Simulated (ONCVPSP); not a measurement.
# An ONCV potential for Br, from input to tests

Aim: build the potential from the settings below, then test how well it stands in for the atom: other configurations, scattering, ghost states and the plane-wave cutoff that it needs.

Method: ONCVPSP 4.0.1.1 (patched build), LDA (Perdew-Wang 92), scalar-relativistic.

**1. Starting point**

The settings as typed:

* element: bromine (Br, Z = 35)
* type: optimised norm-conserving Vanderbilt (ONCV)
* frozen core: [Ar]
* valence charge: 17
* reference configuration: 3d10 4s2 4p5
* partial waves: 4s: rc 1.20 bohr, ncon 4, nbas 7, qcut 5.6 1/bohr, 2 projectors, debl 2.1 Ha; 4p: rc 1.70 bohr, ncon 5, nbas 9, qcut 4 1/bohr, 2 projectors, debl 2.8 Ha; 3d: rc 0.70 bohr, ncon 4, nbas 9, qcut 26.6 1/bohr, local
* local potential: the d channel
* core correction: Teter function, fcfact 2, rcfact 1.65

The outer shells as boxes (Hund's rule for the drawing; the calculation is spin-unpolarised):

```
[Ar] core
3d [↑↓][↑↓][↑↓][↑↓][↑↓]
4s [↑↓]
4p [↑↓][↑↓][↑ ]
```

An earlier all-electron run gives the scale for the radii.

All-electron outer shells of the reference configuration (LDA (PZ), scalar-relativistic, ld1.x):

| shell | level (eV) | outermost node (bohr) | outermost maximum (bohr) |
| --- | --- | --- | --- |
| 3s | -237.20 | 0.23 | 0.48 |
| 3p | -173.21 | 0.21 | 0.48 |
| 3d | -67.00 | – | 0.43 |
| 4s | -20.32 | 0.67 | 1.41 |
| 4p | -8.01 | 0.70 | 1.66 |

**2. Generation**

The input, Br.dat:

```
# ATOM AND REFERENCE CONFIGURATION
# atsym  z   nc   nv     iexc    psfile
  Br 35.00    5    3  -001012      upf
#
#   n    l    f
    1    0    2.00
    2    0    2.00
    2    1    6.00
    3    0    2.00
    3    1    6.00
    3    2   10.00
    4    0    2.00
    4    1    5.00
#
# PSEUDOPOTENTIAL AND OPTIMIZATION
# lmax
    2
#
#   l,   rc,      ep,       ncon, nbas, qcut
    0    1.20    0.00    4    7    5.60
    1    1.70    0.00    5    9    4.00
    2    0.70    0.00    4    9   26.60
#
# LOCAL POTENTIAL
# lloc, lpopt,  rc(5),   dvloc0
    2    5    0.70    0.00
#
# VANDERBILT-KLEINMAN-BYLANDER PROJECTORs
# l, nproj, debl
    0    2    2.10
    1    2    2.80
    2    0    3.60
#
# MODEL CORE CHARGE
# icmod, fcfact, rcfact
    3    2.00    1.65
#
# LOG DERIVATIVE ANALYSIS
# epsh1, epsh2, depsh
   -4.00    5.00    0.02
#
# OUTPUT GRID
# rlmax, drl
    6.00    0.01
#
# TEST CONFIGURATIONS
# ncnf
    4
# nvcnf
#   n    l    f
    3
    3    2   10.00
    4    0    2.00
    4    1    4.00
#
    3
    3    2   10.00
    4    0    2.00
    4    1    3.00
#
    3
    3    2   10.00
    4    0    2.00
    4    1    2.00
#
    3
    3    2   10.00
    4    0    2.00
    4    1    1.00
#
```

Command:

```console
$ oncvpsp.x < Br.dat > Br.out
```

The output, Br.out (without the consistency checks and plot data):

```text
ONCVPSP  (Optimized Norm-Conservinng Vanderbilt PSeudopotential)
scalar-relativistic version 4.0.1.1, modified

#   n    l    f        energy (Ha)
    1    0    2.00    -4.8861623E+02
    2    0    2.00    -6.3596222E+01
    2    1    6.00    -5.6147416E+01
    3    0    2.00    -8.7166957E+00
    3    1    6.00    -6.3652385E+00
    3    2   10.00    -2.4621334E+00
    4    0    2.00    -7.4674844E-01
    4    1    5.00    -2.9408599E-01

Reference configufation results
  iterations    24
  all-electron total energy (Ha)   -2.60311556D+03

Begin loop to  construct optimized pseudo wave functions
and semi-local pseudopoentials for all angular momenta

   Wellstate for l =  0  n =  5
     eigenvalue =   1.3533
     asymptotic potential =   1.8533
     half-point radius =  2.5119

Calculating optimized projector #   1

 for l=   0

    Fraction of norm inside rc  0.213954
    Optimizing pswf for qcut=   5.60 a_B^-1,  ecut=  15.68 Ha
    Residual kinetic energy error=  3.82D-03 Ha

    Energy error per electron        Cutoff
         Ha          eV             Ha
         0.01000     0.27211        9.21
         0.00100     0.02721       68.84
         0.00010     0.00272       87.94
         0.00001     0.00027      129.79

Calculating optimized projector #   2

 for l=   0

    Fraction of norm inside rc  0.111648
    Optimizing pswf for qcut=   5.60 a_B^-1,  ecut=  15.68 Ha
    Residual kinetic energy error=  1.58D-03 Ha

    Energy error per electron        Cutoff
         Ha          eV             Ha
         0.01000     0.27211       12.05
         0.00100     0.02721       16.89
         0.00010     0.00272      107.29
         0.00001     0.00027      130.40

   Wellstate for l =  1  n =  6
     eigenvalue =   2.5059
     asymptotic potential =   3.0059
     half-point radius =  3.5514

Calculating optimized projector #   1

 for l=   1

    Fraction of norm inside rc  0.363159
    Optimizing pswf for qcut=   4.01 a_B^-1,  ecut=   8.03 Ha
    Residual kinetic energy error=  3.78D-03 Ha

    Energy error per electron        Cutoff
         Ha          eV             Ha
         0.01000     0.27211        3.76
         0.00100     0.02721       21.72
         0.00010     0.00272       77.24
         0.00001     0.00027       90.82

Calculating optimized projector #   2

 for l=   1

    Fraction of norm inside rc  0.105919
    Optimizing pswf for qcut=   4.01 a_B^-1,  ecut=   8.03 Ha
    Residual kinetic energy error=  1.16D-02 Ha

    Energy error per electron        Cutoff
         Ha          eV             Ha
         0.01000     0.27211        8.39
         0.00100     0.02721       23.87
         0.00010     0.00272       95.71
         0.00001     0.00027      117.08

Calculating optimized projector #   1

 for l=   2

    Fraction of norm inside rc  0.714924
    Optimizing pswf for qcut=  26.58 a_B^-1,  ecut= 353.27 Ha
    Residual kinetic energy error=  2.35D-08 Ha

    Energy error per electron        Cutoff
         Ha          eV             Ha
         0.01000     0.27211      203.23
         0.00100     0.02721      243.42
         0.00010     0.00272      275.07
         0.00001     0.00027      300.98

Construct Vanderbilt / Kleinmman-Bylander projectors

B matrix Hermiticity error, ll=   0
   1   2    1.9568E-04

  Orthonormal projector coefficients  5.9010E+01  1.0172E+01

B matrix Hermiticity error, ll=   1
   1   2   -1.9118E-04

  Orthonormal projector coefficients  1.5714E+01  1.2218E+00

Model core correction analysis
  based on d2Exc/dn_idn_j

d2excae - all-electron derivatives

   -3.984640D-02   -6.445976D-03   -3.751926D-03
   -6.445830D-03   -2.743851D-02   -2.253182D-02
   -3.751897D-03   -2.253206D-02   -2.213400D-02

d2excps - pseudofunction derivatives with no core correction

   -6.669825D-02   -7.259072D-03   -4.009863D-03
   -7.258960D-03   -2.887517D-02   -2.338074D-02
   -4.009875D-03   -2.338106D-02   -2.261146D-02

rms 2nd derivative error    8.982765E-03

rmatch, rhocmatch    0.6236   33.7293

Teter function model core charge with specified parameters

d2excps - pseudofunction derivatives with core correction

   -5.192059D-02   -5.943111D-03   -3.325516D-03
   -5.942959D-03   -2.784103D-02   -2.283029D-02
   -3.325485D-03   -2.283055D-02   -2.231694D-02

rms 2nd derivative error    4.041852E-03

Pseudoatom total energy -153.622160

Diagnostic tests using Vanderbilt-Kleinman-Bylander pseudopotentials
  1 or more projectors used as specified by nproj input data

   l    rcore       rmatch      e in        delta e   norm test  slope test

   0   1.2041301   1.2406901  -0.7467484   0.0000006   1.0000746   1.0000521
run_diag: lschvkbbe ERROR   2   1   0  60  1.35325156E+00  1.16792641E+00
   0   1.2041301   1.2406901   1.3532516  -0.1853252   0.0459388   0.0543602

   1   1.7035555   1.7552791  -0.2940860  -0.0000012   1.0000396   1.0000762
   1   1.7035555   1.7552791   2.5059140   0.0000065   1.0002803   1.0002803

   2   0.7028378   0.7241775  -2.4621334  -0.0000570   0.9999956   1.0000530

 Testing for bound ghosts
   n   l    E NL Schr. Eq   E Basis Diag.   E Cutoff

       0                       -7.491094    128.02  WARNING - GHOST(-)
   1   0       -0.746748       -0.723034    128.02

       1                      -12.535739    135.64  WARNING - GHOST(-)
   2   1       -0.294087       -0.285942    135.64

 Testing for highly-localized positive-energy ghosts
       l    <radius>/rc     E Basis Diag.   E Cutoff

       0        0.192306        9.899325    128.02  WARNING - GHOST(+)

Test configuration 0

   n   l     f        eae           eps        diff
   1   0  2.0000 -488.61623129
   2   0  2.0000  -63.59622155
   2   1  6.0000  -56.14741622
   3   0  2.0000   -8.71669569
   3   1  6.0000   -6.36523848
   3   2 10.0000   -2.46213337   -2.46219038   -5.70D-05
   4   0  2.0000   -0.74674844   -0.74674789    5.52D-07
   4   1  5.0000   -0.29408599   -0.29408716   -1.17D-06

    Total energies and differences
      AE_ref= -2.60311556D+03  AE_tst= -2.60311556D+03  dif=  0.00D+00
      PS_ref= -1.53622160D+02  PS_tst= -1.53622160D+02  dif=  8.53D-14
      PSP excitation error= -8.53D-14

Test configuration 1

   n   l     f        eae           eps        diff
   1   0  2.0000 -489.03448699
   2   0  2.0000  -64.01094848
   2   1  6.0000  -56.56263978
   3   0  2.0000   -9.12914438
   3   1  6.0000   -6.77757650
   3   2 10.0000   -2.87380295   -2.87152792    2.28D-03
   4   0  2.0000   -1.12422470   -1.12415390    7.08D-05
   4   1  4.0000   -0.64797327   -0.64793237    4.09D-05

    Total energies and differences
      AE_ref= -2.60311556D+03  AE_tst= -2.60264869D+03  dif=  4.67D-01
      PS_ref= -1.53622160D+02  PS_tst= -1.53155212D+02  dif=  4.67D-01
      PSP excitation error= -6.92D-05

Test configuration 2

   n   l     f        eae           eps        diff
   1   0  2.0000 -489.52047698
   2   0  2.0000  -64.49022595
   2   1  6.0000  -57.04283281
   3   0  2.0000   -9.60387381
   3   1  6.0000   -7.25207254
   3   2 10.0000   -3.34706733   -3.34086379    6.20D-03
   4   0  2.0000   -1.54601324   -1.54578782    2.25D-04
   4   1  3.0000   -1.04476420   -1.04460257    1.62D-04

    Total energies and differences
      AE_ref= -2.60311556D+03  AE_tst= -2.60180562D+03  dif=  1.31D+00
      PS_ref= -1.53622160D+02  PS_tst= -1.52312096D+02  dif=  1.31D+00
      PSP excitation error= -1.22D-04

Test configuration 3

   n   l     f        eae           eps        diff
   1   0  2.0000 -490.06524433
   2   0  2.0000  -65.02466228
   2   1  6.0000  -57.57865758
   3   0  2.0000  -10.13109651
   3   1  6.0000   -7.77891541
   3   2 10.0000   -3.87206153   -3.86029461    1.18D-02
   4   0  2.0000   -2.00278712   -2.00229529    4.92D-04
   4   1  2.0000   -1.47594795   -1.47556064    3.87D-04

    Total energies and differences
      AE_ref= -2.60311556D+03  AE_tst= -2.60054808D+03  dif=  2.57D+00
      PS_ref= -1.53622160D+02  PS_tst= -1.51054602D+02  dif=  2.57D+00
      PSP excitation error= -7.11D-05

Test configuration 4

   n   l     f        eae           eps        diff
   1   0  2.0000 -490.66333507
   2   0  2.0000  -65.60844083
   2   1  6.0000  -58.16434395
   3   0  2.0000  -10.70465346
   3   1  6.0000   -8.35192411
   3   2 10.0000   -4.44256646   -4.42366559    1.89D-02
   4   0  2.0000   -2.48823087   -2.48735346    8.77D-04
   4   1  1.0000   -1.93546357   -1.93474724    7.16D-04

    Total energies and differences
      AE_ref= -2.60311556D+03  AE_tst= -2.59884478D+03  dif=  4.27D+00
      PS_ref= -1.53622160D+02  PS_tst= -1.49351567D+02  dif=  4.27D+00
      PSP excitation error=  1.88D-04
```

It took 3.6 s on 1 thread of AMD EPYC 7R43, shared host.

Partial waves on a coarse radial grid (AE all-electron, PS pseudo):

| r (bohr) | 4p AE | 4p PS | 4s AE | 4s PS |
| --- | --- | --- | --- | --- |
| 0.085 | 0.2052 | 0.0050 | 0.1743 | 0.0171 |
| 0.170 | 0.0885 | 0.0190 | 0.2005 | 0.0349 |
| 0.255 | -0.1505 | 0.0404 | -0.1226 | 0.0571 |
| 0.340 | -0.3054 | 0.0683 | -0.3691 | 0.0899 |
| 0.425 | -0.3399 | 0.1035 | -0.4313 | 0.1385 |
| 0.510 | -0.2833 | 0.1469 | -0.3472 | 0.2023 |
| 0.595 | -0.1730 | 0.1976 | -0.1799 | 0.2758 |
| 0.680 | -0.0387 | 0.2528 | 0.0192 | 0.3519 |
| 0.765 | 0.1001 | 0.3090 | 0.2171 | 0.4279 |
| 0.850 | 0.2317 | 0.3652 | 0.3954 | 0.5061 |
| 0.935 | 0.3497 | 0.4223 | 0.5451 | 0.5893 |
| 1.020 | 0.4514 | 0.4820 | 0.6639 | 0.6749 |
| 1.105 | 0.5359 | 0.5433 | 0.7525 | 0.7535 |
| 1.190 | 0.6038 | 0.6023 | 0.8139 | 0.8139 |
| 1.275 | 0.6564 | 0.6537 | 0.8516 | 0.8515 |
| 1.360 | 0.6952 | 0.6939 | 0.8695 | 0.8694 |
| 1.445 | 0.7220 | 0.7216 | 0.8711 | 0.8710 |
| 1.530 | 0.7384 | 0.7384 | 0.8599 | 0.8598 |
| 1.615 | 0.7460 | 0.7460 | 0.8387 | 0.8386 |
| 1.700 | 0.7463 | 0.7463 | 0.8101 | 0.8100 |
| 1.785 | 0.7405 | 0.7405 | 0.7761 | 0.7761 |
| 1.870 | 0.7298 | 0.7298 | 0.7385 | 0.7385 |
| 1.955 | 0.7152 | 0.7152 | 0.6988 | 0.6987 |
| 2.040 | 0.6975 | 0.6975 | 0.6579 | 0.6579 |
| 2.125 | 0.6775 | 0.6774 | 0.6169 | 0.6169 |
| 2.210 | 0.6557 | 0.6557 | 0.5763 | 0.5763 |

Densities times 4π (e/bohr³); a dash where the program caps the true core:

| r (bohr) | pseudo valence | true core | model core |
| --- | --- | --- | --- |
| 0.085 | 7.511 | – | 66.01 |
| 0.255 | 140.4 | 293.2 | 55.49 |
| 0.425 | 101 | 94.27 | 38.97 |
| 0.595 | 39.39 | 40.47 | 22.57 |
| 0.765 | 15.92 | 12.55 | 10.52 |
| 0.935 | 7.185 | 3.425 | 3.785 |
| 1.105 | 4.139 | 0.8899 | 0.9695 |
| 1.275 | 2.959 | 0.227 | 0.1465 |
| 1.445 | 2.261 | 0.05762 | 0.006261 |
| 1.615 | 1.717 | 0.01466 | 0.000738 |
| 1.785 | 1.282 | 0.003735 | 0.001143 |
| 1.955 | 0.9416 | 0.0009594 | 0.0001327 |
| 2.125 | 0.6835 | 0.0002483 | 2.319e-05 |

**3. The configuration tests of the same run**

The tests as a table, with energies relative to 3d10 4s2 4p5.

| valence configuration | charge | ΔE all-electron (eV) | error AE − PS (meV) |
| --- | --- | --- | --- |
| 3d10 4s2 4p4 | +1 | 12.704 | -1.9 |
| 3d10 4s2 4p3 | +2 | 35.645 | -3.3 |
| 3d10 4s2 4p2 | +3 | 69.865 | -1.9 |
| 3d10 4s2 4p1 | +4 | 116.214 | +5.1 |

**4. Does it scatter like the atom?**

Taken from the files of the generation run. The phase is arctan(r·R′/R) of the radial function R, unwrapped, with energies in Ha. A pole is an energy at which the radial function vanishes at the test radius. The pseudo phase is shifted by a multiple of π to meet the all-electron one at the reference energy. Levels narrower than the energy grid can be missing from the poles. The last column is the largest difference on the grid between −0.5 and +0.5 Ha.

| channel | radius (bohr) | reference (Ha) | poles AE | poles PS | window around the reference with phases within 0.05 rad (Ha) | largest difference near zero (rad) |
| --- | --- | --- | --- | --- | --- | --- |
| s | 1.22 | -0.75 | none | none | the whole range | 0.000 |
| p | 1.72 | -0.29 | 1.98 | 1.98 | below 5.0 | 0.000 |
| d | 0.71 | -2.46 | 1.89 | 2.05 | the whole range | 0.005 |

Phases (rad) along the scan:

| E (Ha) | d AE | d PS | s AE | s PS |
| --- | --- | --- | --- | --- |
| -3.98 | -0.701 | -0.698 | 1.062 | 1.066 |
| -3.50 | -0.861 | -0.860 | 0.991 | 0.993 |
| -3.02 | -0.994 | -0.993 | 0.895 | 0.897 |
| -2.54 | -1.102 | -1.102 | 0.764 | 0.765 |
| -2.06 | -1.191 | -1.191 | 0.579 | 0.580 |
| -1.58 | -1.265 | -1.264 | 0.319 | 0.319 |
| -1.10 | -1.327 | -1.325 | -0.016 | -0.016 |
| -0.62 | -1.380 | -1.377 | -0.372 | -0.372 |
| -0.14 | -1.425 | -1.422 | -0.673 | -0.673 |
| 0.34 | -1.466 | -1.461 | -0.895 | -0.895 |
| 0.82 | -1.502 | -1.496 | -1.051 | -1.051 |
| 1.30 | -1.534 | -1.527 | -1.163 | -1.163 |
| 1.78 | -1.564 | -1.556 | -1.246 | -1.246 |
| 2.26 | -1.592 | -1.582 | -1.309 | -1.309 |
| 2.74 | -1.618 | -1.606 | -1.359 | -1.359 |
| 3.22 | -1.643 | -1.629 | -1.399 | -1.399 |
| 3.70 | -1.668 | -1.651 | -1.433 | -1.433 |
| 4.18 | -1.692 | -1.673 | -1.462 | -1.461 |
| 4.66 | -1.716 | -1.694 | -1.487 | -1.486 |

**5. Convergence and ghost test**

Read off the output, the cutoffs (Ha) at which the residual kinetic energy of the hardest occupied pseudo-wave falls to 1 and 0.1 mHa per electron: 243 Ha and 275 Ha.

The program's own ghost test: GHOST(-) flagged for s at -203.8 eV, p at -341.1 eV; GHOST(+) flagged for s at 269.4 eV.

Cutoff (Ha) at which the first wave of each channel reaches a given error (Ha per electron):

| error | s | p | d |
| --- | --- | --- | --- |
| 1.0e-02 | 9.2 | 3.8 | 203.2 |
| 3.2e-03 | 21.2 | 8.7 | 224.5 |
| 1.0e-03 | 68.8 | 21.7 | 243.4 |
| 3.2e-04 | 80.2 | 60.9 | 259.3 |
| 1.0e-04 | 87.9 | 77.2 | 275.1 |
| 3.2e-05 | 111.9 | 85.0 | 288.5 |
| 1.0e-05 | 129.8 | 90.8 | 301.0 |

**6. Results**

| quantity | value |
| --- | --- |
| cutoffs for 1 and 0.1 mHa per electron, occupied waves | 243 Ha and 275 Ha |
| bound ghosts | s at -203.84 eV, p at -341.11 eV |
| GHOST(+) flags | s at 269 eV |
| largest test error (AE − PS) | +5.1 meV, for 3d10 4s2 4p1 |
| largest phase difference near zero energy, channels read | 0.005 rad |
| rms error of d²Exc/dn², without and with the model core | 8.98 and 4.04 mHa |

A bound ghost (s, p) makes it unfit for use: electrons can fall into a state that the atom doesn't have. The worst unpolarised test, 3d10 4s2 4p1, is off by 5.1 meV on 116.2 eV; by total energies transferability rates as good. Atomic tests can pass in spite of a ghost, since they solve only for the levels asked. The potential is very hard: the looser tolerance needs 243 Ha. At the looser tolerance the 3d wave is the slowest; 4s needs 69 Ha. Near zero energy the phases of the channels with partial waves agree within 0.005 rad. The program also flags highly localised states, GHOST(+) (s). These are tests on the free atom; a crystal test is still owed.
